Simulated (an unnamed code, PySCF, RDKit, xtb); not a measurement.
# In2H6O2: ranking a sample of isomers, part 2 of 2

A sample of isomers of In2H6O2 is drawn. Aim: find which of them has the lowest free energy at 298.15 K, then its properties. The sample is small against all isomers, and the most stable one of this formula need not be in it.

xtb, the unnamed code and PySCF; isolated molecules.

### Step 11. c440b at MP2/def2-TZVPP

input.yaml reads:

```yaml
crystal:
  periodic: [false, false, false]
  atoms:
    - {symbol: In, position_ang: [-0.229924, 1.651430, 0.411620]}
    - {symbol: In, position_ang: [1.607381, 2.093969, -2.378202]}
    - {symbol: O, position_ang: [0.386798, 3.212814, -0.969556]}
    - {symbol: O, position_ang: [0.988963, 0.532164, -0.998210]}
    - {symbol: H, position_ang: [-0.327342, 3.730311, -1.357783]}
    - {symbol: H, position_ang: [0.707269, 1.760961, 1.850513]}
    - {symbol: H, position_ang: [-1.893806, 1.366827, 0.078142]}
    - {symbol: H, position_ang: [1.702565, 0.013519, -0.610519]}
    - {symbol: H, position_ang: [3.270742, 2.378401, -2.041945]}
    - {symbol: H, position_ang: [0.672493, 1.984948, -3.818622]}
basis:
  gaussian: {orbitals: def2-TZVPP}
correlation: {method: mp2, frozen_orbitals: {H: 0, In: 4, O: 1}}
```

On the command line:

```console
$ dft run input.yaml --threads 2 --pin off --max-ram 5220MiB --events-out events.jsonl --progress --plain --runs-dir runs
```

What it wrote, cut to the lines that bear on the results:

```text
Warning: RAYON_NUM_THREADS=2 ignored (pool sized by the plan → 2); use --threads N
Functional definition: HF
  name "HF"
[...]
1834 factors; integrals over basis functions are off by at most 8.1e-4 eV
[...]
mean field -14470.03516179 eV, -531.7639840536 hartree, gradient 1.1e-6 eV, S^2 0.000000; 0 other end points of the search recorded, 0 dependent functions left out
10 core orbitals not correlated: weight in the atoms' cores, before any rotation towards them, 1.000 or more for the frozen orbitals, at most 0.000 for the correlated occupied ones
reference -14470.03516179 eV, -531.7639840536 hartree; 22, 22 occupied and 214, 214 virtual orbitals, 1834 factors
second order -29.79626161 eV of doubles, -0.00000000 eV of singles
Total energy: -14499.83142339 eV, -532.8589764710 hartree
```

It took 8.1 s on 2 threads of Arm Neoverse V2, shared host; peak memory 0.71 GiB.

### Step 12. c286c at CCSD(T)/def2-SVP

input.yaml reads:

```yaml
crystal:
  periodic: [false, false, false]
  atoms:
    - {symbol: In, position_ang: [-2.862761, -0.484739, 1.652700]}
    - {symbol: In, position_ang: [0.623976, -0.697185, -0.399301]}
    - {symbol: O, position_ang: [-1.239003, -1.441254, 0.560788]}
    - {symbol: O, position_ang: [-1.999819, 1.388330, 0.401398]}
    - {symbol: H, position_ang: [-1.245222, -2.405762, 0.560307]}
    - {symbol: H, position_ang: [-1.760446, 2.250889, 0.760404]}
    - {symbol: H, position_ang: [-1.279287, 1.155394, -0.247202]}
    - {symbol: H, position_ang: [1.622103, -0.296706, 0.969842]}
    - {symbol: H, position_ang: [0.965217, -1.993425, -1.501797]}
    - {symbol: H, position_ang: [-0.132050, 0.748052, -1.146695]}
basis:
  gaussian:
    orbitals: def2-SVP
correlation:
  method: ccsd_t
  frozen_orbitals: {H: 0, In: 4, O: 1}
```

On the command line:

```console
$ dft run input.yaml --threads 2 --pin off --max-ram 5220MiB --events-out events.jsonl --progress --plain --runs-dir runs
```

What it wrote, cut to the lines that bear on the results:

```text
Warning: RAYON_NUM_THREADS=2 ignored (pool sized by the plan → 2); use --threads N
[... 2 set-up lines as earlier in the session ...]
[...]
1246 factors; integrals over basis functions are off by at most 1.0e-3 eV
[...]
mean field -14464.12868666 eV, -531.5469250963 hartree, gradient 3.6e-6 eV, S^2 0.000000; 0 other end points of the search recorded, 0 dependent functions left out
10 core orbitals not correlated: weight in the atoms' cores, before any rotation towards them, 1.000 or more for the frozen orbitals, at most 0.000 for the correlated occupied ones
reference -14464.12868666 eV, -531.5469250963 hartree; 22, 22 occupied and 78, 78 virtual orbitals, 1246 factors
second order -15.78524561 eV of doubles, -0.00000000 eV of singles
cycle   1  -16.33206408 eV  change   -5.5e-1 eV  update   1.1e-1
[...]
cycle  10  -16.97879682 eV  change   -7.8e-6 eV  update   1.1e-5
perturbative correction -0.40921657 eV, -0.0150384316 hartree
Total energy: -14481.51670005 eV, -532.1859228022 hartree
```

Wall time 23 s (2 threads of Arm Neoverse V2, shared host); peak memory 0.64 GiB.

### Step 13. Putting it together

Energies in kcal/mol from c440b; G adds the thermal terms to the CCSD(T)/def2-SVP + MP2/def2-TZVPP - MP2/def2-SVP energy.

```
 label                    SMILES     spin  PBE0-D4/def2-SVP  HF/def2-SVP  MP2/def2-SVP  CCSD(T)/def2-SVP + MP2/def2-TZVPP - MP2/def2-SVP     G  share at equilibrium     T1
 c440b  [OH]1[InH2][OH][InH2]1 ‡  singlet               0.0          0.0           0.0                                               0.0   0.0                85.6 %  0.012
 c286c     [OH2][In][OH][InH3] ‡  singlet               0.9          7.8           9.8                                               1.5   1.1                14.4 %  0.012
 c812d    [OH][InH][InH2][OH2] ‡  singlet              10.4         21.6          20.2                                              13.0  13.9               < 0.1 %  0.012
c074ar  [OH2][InH]1[OH][InH2]1 ‡  singlet              15.4         28.8          25.4                                              19.4  20.7               < 0.1 %  0.012
```

‡ marks the bonded skeleton alone, with all bonds drawn single: no Lewis structure was assigned that passes a check against the bond lengths.

Lowest found: c440b, `[OH]1[InH2][OH][InH2]1` ‡, a singlet of point group C2h. Bond lengths: In1–O3 2.174 Å, In2–O3 2.174 Å, In1–O4 2.174 Å, In2–O4 2.174 Å, O3–H5 0.964 Å, In1–H6 1.721 Å, In1–H7 1.721 Å, O4–H8 0.964 Å, In2–H9 1.721 Å, In2–H10 1.721 Å. Some angles: In1–O3–In2 101.6°, O3–In1–O4 78.4°, O3–In2–O4 78.4°, In1–O4–In2 101.6°, In1–O3–H5 115.6°, In2–O3–H5 115.6°, O3–In1–H6 109.3°, O3–In1–H7 105.7°, O4–In1–H6 105.6°, O4–In1–H7 109.3°.

```xyz
10

In   -0.2299    1.6514    0.4116
In    1.6074    2.0940   -2.3782
O     0.3868    3.2128   -0.9696
O     0.9890    0.5322   -0.9982
H    -0.3273    3.7303   -1.3578
H     0.7073    1.7610    1.8505
H    -1.8938    1.3668    0.0781
H     1.7026    0.0135   -0.6105
H     3.2707    2.3784   -2.0419
H     0.6725    1.9849   -3.8186
```

‡ marks the bonded skeleton alone, with all bonds drawn single: no Lewis structure was assigned that passes a check against the bond lengths.

### Step 14. Density, orbitals and dipole (PBE0/def2-TZVPD)

input.yaml reads:

```yaml
crystal:
  periodic: [false, false, false]
  atoms:
    - symbol: In
      position_ang: [-0.229924, 1.651430, 0.411620]
    - symbol: In
      position_ang: [1.607381, 2.093969, -2.378202]
    - symbol: O
      position_ang: [0.386798, 3.212814, -0.969556]
    - symbol: O
      position_ang: [0.988963, 0.532164, -0.998210]
    - symbol: H
      position_ang: [-0.327342, 3.730311, -1.357783]
    - symbol: H
      position_ang: [0.707269, 1.760961, 1.850513]
    - symbol: H
      position_ang: [-1.893806, 1.366827, 0.078142]
    - symbol: H
      position_ang: [1.702565, 0.013519, -0.610519]
    - symbol: H
      position_ang: [3.270742, 2.378401, -2.041945]
    - symbol: H
      position_ang: [0.672493, 1.984948, -3.818622]
basis:
  gaussian: {orbitals: def2-TZVPD}
hamiltonian: {xc: {name: PBE0}}
output: {forces: true, orbitals: {seedname: orbitals}}
```

On the command line:

```console
$ dft run input.yaml --threads 2 --pin off --max-ram 5220MiB --events-out events.jsonl --progress --plain --runs-dir runs
```

What it wrote, cut to the lines that bear on the results:

```text
Warning: RAYON_NUM_THREADS=2 ignored (pool sized by the plan → 2); use --threads N
[... 2 set-up lines as earlier in the session ...]
[...]
1700 factors; their error is unknown
[...]
mean field -14538.46575625 eV, -534.2787620161 hartree, gradient 4.7e-5 eV, S^2 0.000000; 0 other end points of the search recorded, 0 dependent functions left out
[...]
reference -14538.46581802 eV, -534.2787642863 hartree; 32, 32 occupied and 214, 214 virtual orbitals, 1700 factors
[...]
Atom 5 at     0.707269     1.760961     1.850513 Å, force    -0.044091    -0.000329    -0.090721 eV/Å
Atom 6 at    -1.893806     1.366827     0.078142 Å, force     0.099820     0.013826     0.005802 eV/Å
Atom 7 at     1.702565     0.013519    -0.610519 Å, force    -0.142294     0.131179    -0.072904 eV/Å
Atom 8 at     3.270742     2.378401    -2.041945 Å, force    -0.099742    -0.013723    -0.006238 eV/Å
Atom 9 at     0.672493     1.984948    -3.818622 Å, force     0.043743     0.000328     0.090973 eV/Å
Dipole moment:    -0.000184    -0.000261    -0.000169 e Å
```

It took 13 s on 2 threads of Arm Neoverse V2, shared host; peak memory 0.86 GiB.

### Step 15. Frequencies after a tight-binding relaxation (GFN2-xTB)

start.xyz reads:

```xyz
10
c440b
In    -0.229924     1.651430     0.411620
In     1.607381     2.093969    -2.378202
O      0.386798     3.212814    -0.969556
O      0.988963     0.532164    -0.998210
H     -0.327342     3.730311    -1.357783
H      0.707269     1.760961     1.850513
H     -1.893806     1.366827     0.078142
H      1.702565     0.013519    -0.610519
H      3.270742     2.378401    -2.041945
H      0.672493     1.984948    -3.818622
```

On the command line:

```console
$ xtb start.xyz --gfn 2 --ohess tight
```

What it wrote, cut to the lines that bear on the results:

```text
[...]
         ::                     SUMMARY                     ::
         :::::::::::::::::::::::::::::::::::::::::::::::::::::
         :: total energy             -13.648716111672 Eh    ::
         :: gradient norm              0.000143944214 Eh/a0 ::
         :: HOMO-LUMO gap              4.683920037509 eV    ::
         ::.................................................::
         :: SCC energy               -13.702104489650 Eh    ::
         :: -> isotropic ES            0.083934828662 Eh    ::
         :: -> anisotropic ES         -0.002884388590 Eh    ::
         :: -> anisotropic XC          0.003447405910 Eh    ::
         :: -> dispersion             -0.005704413102 Eh    ::
         :: repulsion energy           0.053388377978 Eh    ::
         :: add. restraining           0.000000000000 Eh    ::
         :: total charge              -0.000000000000 e     ::
         :::::::::::::::::::::::::::::::::::::::::::::::::::::
[...]
          | TOTAL ENERGY              -13.648716111672 Eh   |
          | TOTAL ENTHALPY            -13.591862580834 Eh   |
          | TOTAL FREE ENERGY         -13.638438250175 Eh   |
          | GRADIENT NORM               0.000143948671 Eh/α |
[...]
```

### Step 16. Electronic excitations (TD-PBE0/def2-SVPD)

An in-house driver calls PySCF's response routines at TD-PBE0/def2-SVPD; it has no typed input.

What it wrote:

```text
coarse grid: 41368 points
cycle   1  E = -532.2976812955  dE = -4.189e+01  |g| = 2.801e+00  |ddm| = 2.079e+01
cycle   2  E = -530.2824329005  dE =  2.015e+00  |g| = 4.458e+00  |ddm| = 1.395e+01
cycle   3  E = -533.9782506807  dE = -3.696e+00  |g| = 7.610e-01  |ddm| = 5.463e+00
cycle   4  E = -534.0396770279  dE = -6.143e-02  |g| = 5.181e-01  |ddm| = 1.260e+00
cycle   5  E = -534.0909492598  dE = -5.127e-02  |g| = 1.431e-02  |ddm| = 4.887e-01
cycle   6  E = -534.0910160685  dE = -6.681e-05  |g| = 3.353e-03  |ddm| = 3.890e-02
cycle   7  E = -534.0910187909  dE = -2.722e-06  |g| = 6.010e-04  |ddm| = 6.659e-03
final grid: 82736 points
cycle   8  E = -534.0909931041  dE = -7.765e-08  |g| = 3.848e-04  |ddm| = 4.271e-03
cycle   9  E = -534.0909930860  dE =  1.810e-08  |g| = 4.867e-04  |ddm| = 1.186e-03
cycle  10  E = -534.0909931296  dE = -4.360e-08  |g| = 1.158e-04  |ddm| = 5.653e-04
cycle  11  E = -534.0909931321  dE = -2.489e-09  |g| = 2.160e-06  |ddm| = 1.215e-04
cycle  12  E = -534.0909931321  dE =  2.842e-12  |g| = 1.517e-06  |ddm| = 7.309e-06
converged SCF energy = -534.0909931321

Static polarisability (au): isotropic 82.681, principal 69.436 86.455 92.151

Singlet excitations
state   eV       nm        f      main configurations
  1   5.7604    215.2   0.00000   H->L 0.97
  2   6.2087    199.7   0.00224   H-1->L 0.91, H->L+3 0.08
  3   6.4538    192.1   0.02120   H->L+1 0.93
  4   6.5849    188.3   0.00000   H-2->L 0.97
  5   6.9269    179.0   0.00000   H-1->L+1 0.90
  6   7.0562    175.7   0.00236   H->L+3 0.90
  7   7.1861    172.5   0.32673   H->L+2 0.87
  8   7.2280    171.5   0.00000   H-4->L 0.74, H-1->L+3 0.20

Triplet excitations (Tamm-Dancoff, eV): 5.5099 5.8459 5.8482
```

The roots found:

```
excited state  energy (eV)  strength
            1        5.760    0.0000
            2        6.209    0.0022
            3        6.454    0.0212
            4        6.585    0.0000
            5        6.927    0.0000
            6        7.056    0.0024
            7        7.186    0.3267
            8        7.228    0.0000
```

### Step 17. The cation at the same geometry (PBE0/def2-TZVPD)

input.yaml reads:

```yaml
crystal:
  periodic: [false, false, false]
  atoms:
    - {symbol: In, position_ang: [-0.229924, 1.651430, 0.411620]}
    - {symbol: In, position_ang: [1.607381, 2.093969, -2.378202]}
    - {symbol: O, position_ang: [0.386798, 3.212814, -0.969556]}
    - {symbol: O, position_ang: [0.988963, 0.532164, -0.998210]}
    - {symbol: H, position_ang: [-0.327342, 3.730311, -1.357783]}
    - {symbol: H, position_ang: [0.707269, 1.760961, 1.850513]}
    - {symbol: H, position_ang: [-1.893806, 1.366827, 0.078142]}
    - {symbol: H, position_ang: [1.702565, 0.013519, -0.610519]}
    - {symbol: H, position_ang: [3.270742, 2.378401, -2.041945]}
    - {symbol: H, position_ang: [0.672493, 1.984948, -3.818622]}
basis:
  gaussian:
    orbitals: def2-TZVPD
total_charge: 1
magnetization:
  spin_polarized: true
  initial_magnetization: 1
hamiltonian:
  xc: pbe0
```

On the command line:

```console
$ dft run input.yaml --threads 2 --pin off --max-ram 5220MiB --events-out events.jsonl --progress --plain --runs-dir runs
```

What it wrote, cut to the lines that bear on the results:

```text
Warning: RAYON_NUM_THREADS=2 ignored (pool sized by the plan → 2); use --threads N
[... 2 set-up lines as earlier in the session ...]
[...]
1700 factors; their error is unknown
[...]
mean field -14528.85479063 eV, -533.9255655442 hartree, gradient 5.5e-6 eV, S^2 0.761912; 11 other end points of the search recorded, 0 dependent functions left out
reference -14528.85484106 eV, -533.9255673973 hartree; 32, 31 occupied and 214, 215 virtual orbitals, 1700 factors
Total energy: -14528.85484106 eV, -533.9255673973 hartree
```

It took 81 s on 2 threads of Arm Neoverse V2, shared host; peak memory 1.5 GiB.

Difference from the parent: 9.61 eV.

### Step 18. The anion at the same geometry (PBE0/def2-TZVPD)

Changes to input.yaml since step 17:

```diff
@@ -14,9 +14,6 @@
 basis:
-  gaussian:
-    orbitals: def2-TZVPD
-total_charge: 1
-magnetization:
-  spin_polarized: true
-  initial_magnetization: 1
-hamiltonian:
-  xc: pbe0
+  gaussian: {orbitals: def2-TZVPD}
+total_charge: -1
+magnetization: {spin_polarized: true, initial_magnetization: 1}
+hamiltonian: {xc: pbe0}
+scf: {lower_state_search: "off"}
```

On the command line:

```console
$ dft run input.yaml --threads 2 --pin off --max-ram 5220MiB --events-out events.jsonl --progress --plain --runs-dir runs
```

What it wrote, cut to the lines that bear on the results:

```text
Warning: RAYON_NUM_THREADS=2 ignored (pool sized by the plan → 2); use --threads N
[... 2 set-up lines as earlier in the session ...]
[...]
1700 factors; their error is unknown
[...]
mean field -14538.30605740 eV, -534.2728931916 hartree, gradient 2.2e-6 eV, S^2 0.751998; 0 other end points of the search recorded, 0 dependent functions left out
reference -14538.30610366 eV, -534.2728948917 hartree; 33, 32 occupied and 213, 214 virtual orbitals, 1700 factors
Total energy: -14538.30610366 eV, -534.2728948917 hartree
Checks for a lower state left out: stability, starts, cluster_reference, orbital_swaps, neighbouring_geometries, increment
```

Wall time 12 s (2 threads of Arm Neoverse V2, shared host); peak memory 0.93 GiB.

Parent less the species with the added electron: -0.16 eV. The extra electron isn't bound at this geometry, so the number measures the basis, not the molecule.

### Step 19. The triplet at the same geometry (PBE0/def2-TZVPD)

Changes to input.yaml since step 18:

```diff
@@ -14,6 +14,8 @@
 basis:
-  gaussian: {orbitals: def2-TZVPD}
-total_charge: -1
-magnetization: {spin_polarized: true, initial_magnetization: 1}
-hamiltonian: {xc: pbe0}
-scf: {lower_state_search: "off"}
+  gaussian:
+    orbitals: def2-TZVPD
+magnetization:
+  spin_polarized: true
+  initial_magnetization: 2
+hamiltonian:
+  xc: {name: PBE0}
```

On the command line:

```console
$ dft run input.yaml --threads 2 --pin off --max-ram 5220MiB --events-out events.jsonl --progress --plain --runs-dir runs
```

What it wrote, cut to the lines that bear on the results:

```text
Warning: RAYON_NUM_THREADS=2 ignored (pool sized by the plan → 2); use --threads N
[... 2 set-up lines as earlier in the session ...]
[...]
1700 factors; their error is unknown
[...]
mean field -14532.88627788 eV, -534.0737199678 hartree, gradient 8.0e-6 eV, S^2 2.007854; 8 other end points of the search recorded, 0 dependent functions left out
reference -14532.88633478 eV, -534.0737220589 hartree; 33, 31 occupied and 213, 215 virtual orbitals, 1700 factors
Total energy: -14532.88633478 eV, -534.0737220589 hartree
```

Wall time 87 s (2 threads of Arm Neoverse V2, shared host); peak memory 1.5 GiB.

It lies 5.58 eV above the singlet.

### Step 20. Summary of results

This closing draws on all 2 parts.

```
                                                   quantity                                                                               value
                                     lowest structure found                                              [OH]1[InH2][OH][InH2]1 ‡, singlet, C2h
                                              next finalist                            [OH2][In][OH][InH3] ‡, singlet, 1.1 kcal/mol higher in G
                  share at equilibrium, among the finalists                                                                              85.6 %
                                                     funnel  25 starts, 13 minima at GFN2-xTB, 8 screening runs, 2 rescued, 4 relaxed, 4 ranked
harmonic wavenumbers, lowest and highest (PBE0-D4/def2-SVP)                                                                    69 and 3904 cm⁻¹
                        rotational constants, same geometry                                                       0.2111, 0.02461, 0.02269 cm⁻¹
                            dipole moment (PBE0/def2-TZVPD)                                                                              0.00 D
                              HOMO energy (PBE0/def2-TZVPD)                                                                            -7.86 eV
                              LUMO energy (PBE0/def2-TZVPD)                                                                            -1.01 eV
                            HOMO–LUMO gap (PBE0/def2-TZVPD)                                                                             6.86 eV
                      lowest excitation (TD-PBE0/def2-SVPD)                                                                 5.76 eV (f = 0.000)
               strongest of the states computed, same level                                                                 7.19 eV (f = 0.327)
        lowest triplet excitation, same level, Tamm-Dancoff                                                                             5.51 eV
                                 vertical ionisation energy                                                                             9.61 eV
                                 vertical electron affinity                                  -0.16 eV (unbound: the value depends on the basis)
                              vertical triplet less singlet                                                                            +5.58 eV
```

What this shows: The lowest structure found is `[OH]1[InH2][OH][InH2]1` ‡. Its margin of 1.1 kcal/mol is inside the likely error of CCSD(T)/def2-SVP + MP2/def2-TZVPP - MP2/def2-SVP with harmonic terms (about 1.5 kcal/mol), so the order of the first two is not settled. PBE0-D4/def2-SVP, HF/def2-SVP and MP2/def2-SVP already put its bonding pattern lowest among the structures in one piece. Spin-orbit coupling, which matters for elements this heavy, is left out. The search is not exhaustive (a finite list of starts, one conformer a finalist), so a lower isomer can't be ruled out. Only 11 drawn patterns were tried, so whole families of isomers are missing, and the result ranks this sample alone. The lowest isomer need not be the one that is made and kept in a bottle, which depends on barriers.

‡ marks the bonded skeleton alone, with all bonds drawn single: no Lewis structure was assigned that passes a check against the bond lengths.
